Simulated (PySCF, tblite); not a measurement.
# C₅H₇PSe: geometry, infrared bands and NMR shifts

Aim: predict the infrared bands and NMR shifts of C₅H₇PSe (`[Se]=[PH]1C=CCC=C1`).

Computed with tblite 0.8.0 and PySCF 2.14.0, with density-fitted response routines of our own, on a single molecule in the gas phase. Atoms count from 0, in the outputs and in this text.

### Step 1. The molecule as given

14 atoms, charge 0, multiplicity 1; geometry from: force field or distance geometry start.

Bonds of the start (Å): Se0–P1 2.00, P1–C2 1.81, C2–C3 1.35, C3–C4 1.48, C4–C5 1.47, C5–C6 1.36, C6–P1 1.80, P1–H7 1.40, C2–H8 1.07, C3–H9 1.11, C4–H10 1.11, C4–H11 1.13, C5–H12 1.08, C6–H13 1.07.

### Step 2. Optimising the geometry with GFN2-xTB

The job: settings as JSON, then the geometry in Å.

```
{"job": {"kind": "relax", "xc": "GFN2-xTB", "basis": "xTB"}, "charge": 0, "multiplicity": 1}
Se     1.465800    -0.183300     2.158200
P      1.612400    -0.059200     0.167200
C      0.553500    -1.442600    -0.308300
C     -0.766100    -1.193300    -0.194300
C     -1.318500     0.079700     0.320000
C     -0.658500     1.284500    -0.212800
C      0.685300     1.399400    -0.346200
H      2.742700    -0.157000    -0.658900
H      0.944600    -2.374600    -0.672700
H     -1.419200    -2.041100    -0.479700
H     -1.350700     0.139300     1.426700
H     -2.406500     0.132300     0.006000
H     -1.251700     2.139500    -0.500400
H      1.166100     2.276100    -0.726900
```

Started as:

```
$ OMP_NUM_THREADS=1 python probes_run.py task.json out
```

One launch serves the whole session: the jobs run in the order shown.

The log of the run:

```text
step      E/eV     max force
  0    -542.05612    3.411
  1    -542.30527    1.602
  2    -542.38803    0.841
  3    -542.45231    0.765
  4    -542.53184    0.581
  5    -542.55561    0.521
  6    -542.59209    0.458
  7    -542.61401    0.500
  8    -542.62963    0.352
  9    -542.63898    0.254
 10    -542.64525    0.221
 11    -542.64968    0.213
 12    -542.65373    0.164
 13    -542.65688    0.135
 14    -542.65920    0.116
 15    -542.66139    0.120
 16    -542.66409    0.149
 17    -542.66748    0.152
 18    -542.67063    0.122
 19    -542.67246    0.098
 20    -542.67328    0.070
 21    -542.67393    0.066
 22    -542.67468    0.071
 23    -542.67528    0.054
 24    -542.67565    0.042
 25    -542.67590    0.038
 26    -542.67614    0.043
 27    -542.67636    0.034
 28    -542.67652    0.026
 29    -542.67663    0.024
 30    -542.67674    0.030
 31    -542.67687    0.032
 32    -542.67698    0.027
 33    -542.67706    0.033
 34    -542.67715    0.037
 35    -542.67729    0.038
 36    -542.67755    0.048
 37    -542.67790    0.058
 38    -542.67821    0.052
 39    -542.67843    0.041
 40    -542.67860    0.045
 41    -542.67883    0.051
 42    -542.67918    0.055
 43    -542.67966    0.064
 44    -542.68021    0.065
 45    -542.68076    0.063
 46    -542.68134    0.071
 47    -542.68202    0.059
 48    -542.68271    0.062
 49    -542.68352    0.096
 50    -542.68473    0.130
 51    -542.68628    0.132
 52    -542.68771    0.087
 53    -542.68665    0.282
 54    -542.68914    0.060
 55    -542.68957    0.050
 56    -542.69060    0.131
 57    -542.69130    0.091
 58    -542.69297    0.062
 59    -542.69408    0.083
 60    -542.69433    0.122
 61    -542.69463    0.122
 62    -542.69534    0.072
 63    -542.69574    0.059
 64    -542.69628    0.051
 65    -542.69679    0.071
 66    -542.69735    0.036
 67    -542.69753    0.034
 68    -542.69769    0.039
 69    -542.69791    0.034
 70    -542.69816    0.033
 71    -542.69839    0.033
 72    -542.69860    0.051
 73    -542.69881    0.034
 74    -542.69901    0.031
 75    -542.69919    0.025
 76    -542.69928    0.020
 77    -542.69936    0.019
 78    -542.69943    0.024
 79    -542.69948    0.027
 80    -542.69950    0.018
 81    -542.69953    0.012
 82    -542.69954    0.009
```

The steps of the relaxation: (not every step is listed)

```
step  energy from step 0 (eV)  largest force (eV/Å)
   0                   0.0000                3.4108
   1                  -0.2491                1.6018
   2                  -0.3319                0.8413
   3                  -0.3962                0.7647
   4                  -0.4757                0.5810
   5                  -0.4995                0.5209
   6                  -0.5360                0.4582
   7                  -0.5579                0.5002
   8                  -0.5735                0.3520
  14                  -0.6031                0.1163
  20                  -0.6172                0.0700
  26                  -0.6200                0.0426
  32                  -0.6209                0.0272
  38                  -0.6221                0.0522
  44                  -0.6241                0.0650
  50                  -0.6286                0.1299
  56                  -0.6345                0.1307
  62                  -0.6392                0.0718
  68                  -0.6416                0.0388
  74                  -0.6429                0.0306
  77                  -0.6432                0.0192
  78                  -0.6433                0.0244
  79                  -0.6434                0.0272
  80                  -0.6434                0.0177
  81                  -0.6434                0.0124
  82                  -0.6434                0.0093
```

Close pairs (by a distance rule), those that changed most:

```
  bond  before (Å)  after (Å)  change (Å)
Se0–P1       2.000      2.086      +0.085
C4–H11       1.134      1.098      -0.036
 C5–C6       1.355      1.328      -0.027
 C3–H9       1.108      1.084      -0.023
 C2–C3       1.348      1.328      -0.020
 C4–C5       1.473      1.492      +0.018
C6–H13       1.070      1.083      +0.013
 C3–C4       1.480      1.492      +0.012
```

The final coordinates are the input of the step that follows.

### Step 3. Harmonic vibrations with GFN2-xTB

The job: settings as JSON, then the geometry in Å.

```
{"job": {"kind": "ir", "xc": "GFN2-xTB", "basis": "xTB"}, "charge": 0, "multiplicity": 1}
Se     2.787638    -0.139837     1.865440
P      1.668990    -0.087608     0.105943
C      0.496939    -1.431160    -0.094788
C     -0.816434    -1.234365    -0.084655
C     -1.522099     0.079879    -0.058667
C     -0.682434     1.312573    -0.093637
C      0.644335     1.369875    -0.106370
H      2.440702    -0.131423    -1.062402
H      0.916454    -2.429402    -0.083578
H     -1.479606    -2.091803    -0.114625
H     -2.146657     0.116150     0.843603
H     -2.223217     0.114085    -0.902371
H     -1.252450     2.234378    -0.130775
H      1.167160     2.318186    -0.105284
```

The log of the run:

```text
mode    cm-1     km/mol
  1      26.8      2.85
  2     118.2      2.63
  3     142.3      1.68
  4     324.9      0.05
  5     325.3      4.39
  6     388.4      3.23
  7     466.0      2.69
  8     495.1     10.07
  9     643.5     54.22
 10     683.4      0.01
 11     704.3     36.20
 12     760.0      1.37
 13     811.0    128.81
 14     838.7    249.93
 15     839.2     88.60
 16     900.2     16.83
 17     910.6      0.76
 18     916.9      0.03
 19     940.7     10.32
 20    1041.9      3.05
 21    1150.9      0.88
 22    1161.3      0.08
 23    1173.7      1.48
 24    1297.4      0.02
 25    1324.1      0.80
 26    1347.7      3.32
 27    1419.5     32.64
 28    1659.2      2.65
 29    1677.9     54.54
 30    2176.4    243.38
 31    2895.8      8.68
 32    2930.1     22.13
 33    3026.3     12.89
 34    3027.5     19.58
 35    3039.2      5.80
 36    3040.0     34.46
```

Which atoms move in the most intense modes:

```
cm⁻¹  km/mol                                 atoms
 644    54.2  H8 16 %, H13 15 %, H9 13 %, H12 12 %
 704    36.2    P1 33 %, C6 14 %, C2 14 %, C5 12 %
 811   128.8    H7 17 %, C6 15 %, C2 15 %, C4 15 %
 839   249.9             H7 57 %, C2 15 %, P1 11 %
 839    88.6             H7 44 %, P1 21 %, C6 18 %
1678    54.5    C5 27 %, C3 27 %, C6 20 %, C2 20 %
2176   243.4                               H7 97 %
3040    34.5            H8 40 %, H9 25 %, H13 17 %
```

### Step 4. NMR shieldings: PBE0/pcSseg-1

Settings changed since step 3:

```diff
@@ -1,2 +1,2 @@
-{"job": {"kind": "ir", "xc": "GFN2-xTB", "basis": "xTB"}, "charge": 0, "multiplicity": 1}
+{"job": {"kind": "nmr", "xc": "PBE0", "basis": "pcSseg-1"}, "charge": 0, "multiplicity": 1}
 Se     2.787638    -0.139837     1.865440
```

Level: GIAO PBE0/pcSseg-1 NMR shielding, non-relativistic, gas phase.

The log of the run:

```text
coarse grid: 56952 points
cycle   1  E = -2936.6305380754  dE =  1.620e-01  |g| = 7.162e-01  |ddm| = 3.808e+00
cycle   2  E = -2936.6244499338  dE =  6.088e-03  |g| = 4.792e-01  |ddm| = 1.621e+00
cycle   3  E = -2936.6738613290  dE = -4.941e-02  |g| = 2.244e-01  |ddm| = 1.244e+00
cycle   4  E = -2936.6874922070  dE = -1.363e-02  |g| = 5.434e-02  |ddm| = 4.258e-01
cycle   5  E = -2936.6879531399  dE = -4.609e-04  |g| = 2.424e-02  |ddm| = 8.603e-02
cycle   6  E = -2936.6881055784  dE = -1.524e-04  |g| = 4.434e-03  |ddm| = 2.802e-02
cycle   7  E = -2936.6881099087  dE = -4.330e-06  |g| = 1.796e-03  |ddm| = 7.990e-03
final grid: 118648 points
cycle   8  E = -2936.6881459012  dE =  1.317e-06  |g| = 2.831e-03  |ddm| = 7.216e-03
cycle   9  E = -2936.6881420893  dE =  3.812e-06  |g| = 4.694e-03  |ddm| = 1.056e-02
cycle  10  E = -2936.6881482368  dE = -6.147e-06  |g| = 3.713e-04  |ddm| = 6.006e-03
cycle  11  E = -2936.6881482728  dE = -3.599e-08  |g| = 8.777e-05  |ddm| = 5.705e-04
cycle  12  E = -2936.6881482744  dE = -1.665e-09  |g| = 1.050e-05  |ddm| = 1.151e-04
cycle  13  E = -2936.6881482745  dE = -4.457e-11  |g| = 2.291e-06  |ddm| = 2.379e-05
converged SCF energy = -2936.6881482745

GIAO shielding tensors (ppm)
atom      isotropic    diamagn.    paramagn.     s11        s22        s33       span
  0 Se    2089.039    2999.618    -910.579   1884.914   2119.291   2262.912    377.998
  1 P      358.389     962.772    -604.383    249.988    304.605    520.575    270.587
  2 C       58.550     264.227    -205.677    -50.740     71.483    154.907    205.647
  3 C       40.805     254.351    -213.546    -73.957     33.176    163.197    237.155
  4 C      152.699     250.070     -97.371    125.193    163.035    169.868     44.674
  5 C       40.812     254.353    -213.541    -73.923     33.165    163.195    237.119
  6 C       58.528     264.237    -205.709    -50.750     71.409    154.926    205.676
  7 H       23.539      26.476      -2.937     18.424     20.623     31.568     13.144
  8 H       25.372      30.239      -4.867     22.787     25.332     27.998      5.212
  9 H       25.067      30.031      -4.963     22.461     25.070     27.671      5.210
 10 H       28.583      28.982      -0.399     25.364     26.415     33.972      8.608
 11 H       28.693      28.956      -0.263     24.328     27.006     34.745     10.417
 12 H       25.066      30.031      -4.966     22.461     25.071     27.665      5.204
 13 H       25.371      30.243      -4.872     22.791     25.327     27.995      5.203
```

It took 88 s on 1 thread, shared host.

Shifts follow as δ = σ(reference) − σ, with reference shieldings (ppm) from runs at the same level and on the same kind of geometry: 1H TMS 31.72, 13C TMS 186.9, 31P H3PO4 318.4, 77Se Me2Se 1758. The references are single molecules in the gas phase, so shifts against H2O, NH3, PH3, H3PO4 or CFCl3 are not on the usual liquid scales and can be off by tens of ppm. Atoms listed in one row are averaged.

```
  atoms                                                       environment  σ (ppm)  δ (ppm)
 C3, C5                                                         alkene CH     40.8    146.1
 C2, C6                                                         alkene CH     58.5    128.4
     C4                                                   allylic sp3 CH2    152.7     34.2
     H7  hydrogen on a phosphorus bonded to 2 C, Se, in a 6-membered ring    23.54     8.18
H9, H12                                          hydrogen on an alkene CH    25.07     6.65
H8, H13                                          hydrogen on an alkene CH    25.37     6.35
    H10                                    hydrogen on an allylic sp3 CH2    28.58     3.13
    H11                                    hydrogen on an allylic sp3 CH2    28.69     3.02
    Se0                                              selenium bonded to P     2089     -331
     P1             phosphorus bonded to 2 C, Se, H, in a 6-membered ring    358.4    -40.0
```

Charges from the same density, by scheme (e):

```
 atoms  Mulliken    IAO  Hirshfeld  ESP fit
   Se0     -0.43  -0.56      -0.33    -0.29
    P1      0.62   0.91       0.29    -0.11
C2, C6     -0.35  -0.41      -0.10    -0.16
C3, C5     -0.12  -0.11      -0.02    -0.16
    C4     -0.18  -0.28      -0.06     0.29
```

Mayer bond orders: Se0–P1 1.59, P1–C2 0.90, C2–C3 1.90, C3–C4 1.07, C4–C5 1.07, C5–C6 1.90, C6–P1 0.90.

Ring of atoms P1, C2, C3, C4, C5, C6: NICS(0) 1.4, NICS(1) -1.1, NICS(1)zz 2.6 ppm (means of both faces).

### Step 5. What came out

| quantity | value |
| --- | --- |
| strongest single infrared mode (GFN2-xTB) | 839 cm⁻¹, 250 km/mol |
| zero-point energy (GFN2-xTB) | 63.8 kcal/mol |
| 13C shifts against TMS (PBE0/pcSseg-1, means over atoms taken as alike) | 146.1, 128.4, 34.2 ppm |
| 1H shifts against TMS (PBE0/pcSseg-1, means over atoms taken as alike) | 8.18, 6.65, 6.35, 3.13, 3.02 ppm |
| 77Se shifts against Me2Se (PBE0/pcSseg-1) | -331 ppm |
| 31P shifts against H3PO4 (PBE0/pcSseg-1) | -40.0 ppm |

Relaxing lowered the energy by 0.643 eV in 82 steps; the close pair that moved most is Se0–P1, from 2.000 to 2.086 Å. All 36 modes are real, so the xTB geometry is a minimum. Unscaled tight-binding wavenumbers are off by several per cent, some by more. Its intensities can rank the bands wrongly. At PBE0/pcSseg-1: The largest span, 378 ppm, is at Se0, where the paramagnetic term is -911 ppm. Spin-orbit coupling is left out, which matters for shieldings and couplings at and beside the heavy atoms.
